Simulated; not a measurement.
**A free layer of LaP**

Computed with an electronic-structure code (DFT PBE+D3(BJ), scalar-relativistic, plane waves, PAW, unless a step's input says otherwise).

### 1 The structure to begin with

Symmetry: P3m1, No. 156, trigonal system. The conventional cell has a = 4.810 Å, b = 4.810 Å, c = 28.000 Å, α = 90.00°, β = 90.00°, γ = 120.00°. Around La (site symmetry 3m) lie 3 P at 2.79 Å. Around P (site symmetry 3m) lie 3 La at 2.79 Å.

Coordinates:

```
CELL_PARAMETERS angstrom
4.81015 0.00000 0.00000
-2.40508 4.16571 0.00000
0.00000 0.00000 28.00000
ATOMIC_POSITIONS crystal
La 0.33333 0.66667 0.50536
P 0.66667 0.33333 0.49464
```

### 2 A first look on a coarse mesh

The sheet is isolated along c: the input cuts the Coulomb interaction between periodic copies.

Contents of input.yaml:

```yaml
crystal:
  lattice:
    - [4.81015, 0.0, 0.0]
    - [-2.405075, 4.165712096, 0.0]
    - [0.0, 0.0, 28.0]
  atoms:
    - { symbol: La, position: [0.3333333333, 0.6666666667, 0.5053571429] }
    - { symbol: P, position: [0.6666666667, 0.3333333333, 0.4946428571] }
  periodic: [true, true, false]
basis:
  ecutwfc: 420
kpoints:
  mp_grid: { grid: [6, 6, 1] }
hamiltonian:
  xc: pbe
  dispersion: d3bj
scf:
  occupations: { method: gaussian, width: 0.1 }
output:
  forces: true
  stress: true
  eigenvalues: true
```

The run is started by

```sh
dft run input.yaml --threads 2 --pin off --max-ram 5632MiB --backend cpu --events-out ev --progress --plain --runs-dir out
```

Q: Estimate wall time and peak memory on 2 threads of Arm Neoverse V2, shared host.

About 4.2 s, with a peak of 0.56 GiB.
